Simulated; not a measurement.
# Sr3Si4Ir4: forces, levels, charges and fields

Method: DFT, PBE, no spin polarisation, plane waves, PAW.

### Step 1. The cell

Cell: a = 6.632 Å, b = 6.568 Å, c = 6.593 Å, α = 108.70°, β = 109.80°, γ = 109.70°. First neighbours, in Å of the first eight atoms: Si1: 4 Ir at 1.96 to 2.50; Si2: 4 Ir at 2.17 to 2.75, 2 Sr at 2.74 to 2.85; Si3: 2 Ir at 2.29 to 2.55, 2 Sr at 2.85 to 3.15; Si4: 4 Ir at 2.22 to 2.76, 2 Sr at 2.83 to 3.08; Ir5: 4 Si at 2.22 to 2.75; Ir6: 3 Si at 1.96 to 2.76; Ir7: 4 Si at 2.17 to 2.55; Ir8: 3 Si at 2.36 to 2.46.

As a file:

```
Si Ir Sr
1.0
    -3.84013    3.81955    3.82801
     3.82429   -3.77916    3.77176
     3.84633    3.78535   -3.78761
Si Ir Sr
4 4 3
Direct
  0.63896 0.66599 0.68062
  0.31956 0.99574 0.92009
  0.05074 0.02381 0.41545
  0.01311 0.38024 0.04710
  0.27573 0.30353 0.27930
  0.66828 0.93197 0.95270
  0.98965 0.01121 0.73391
  0.01272 0.70345 0.96425
  0.05609 0.52822 0.51943
  0.47126 0.96626 0.47974
  0.48009 0.48888 0.99997
```

It is a restart: the density comes from an earlier run on this cell.

### Step 2. The calculation

Contents of input.yaml:

```yaml
crystal:
  lattice:
    - [-3.84013, 3.819554, 3.828005]
    - [3.824287, -3.779156, 3.771764]
    - [3.846326, 3.785351, -3.787607]
  atoms:
    - { symbol: Si, position: [0.638963, 0.665985, 0.680618] }
    - { symbol: Si, position: [0.319559, 0.995739, 0.920089] }
    - { symbol: Si, position: [0.050735, 0.023812, 0.415449] }
    - { symbol: Si, position: [0.013109, 0.380239, 0.047099] }
    - { symbol: Ir, position: [0.27573, 0.30353, 0.279299] }
    - { symbol: Ir, position: [0.668284, 0.931967, 0.952698] }
    - { symbol: Ir, position: [0.989647, 0.011209, 0.733907] }
    - { symbol: Ir, position: [0.012719, 0.703454, 0.96425] }
    - { symbol: Sr, position: [0.05609, 0.528225, 0.519431] }
    - { symbol: Sr, position: [0.471257, 0.966257, 0.479738] }
    - { symbol: Sr, position: [0.480088, 0.488879, 0.999967] }
kpoints:
  mp_grid: { grid: [4, 4, 4], shift: [0.0, 0.0, 0.0] }
magnetization:
  spin_polarized: false
scf:
  occupations: { method: fermi_dirac }
  lower_state_search: "off"
  max_iter: 200
hamiltonian:
  pseudopotentials: { kind: paw }
  xc: pbe
basis:
  ecutwfc: 420
  fft_grid_basis: typed
output:
  forces: true
  stress: true
  eigenvalues: true
  bader: true
  populations: true
  elf: true
  write_potential: true
  volumetric_format: npy
  dos:
    e_range: [-12, 8]
    de: 0.05
    projected: { site_lists: { Ir: [Ir], Si: [Si], Sr: [Sr] } }
checkpoint:
  read: saved_state
```

What time and memory should one allow on 2 threads of an Arm CPU, shared host?

About 2.8 min, with a peak of 0.75 GiB.
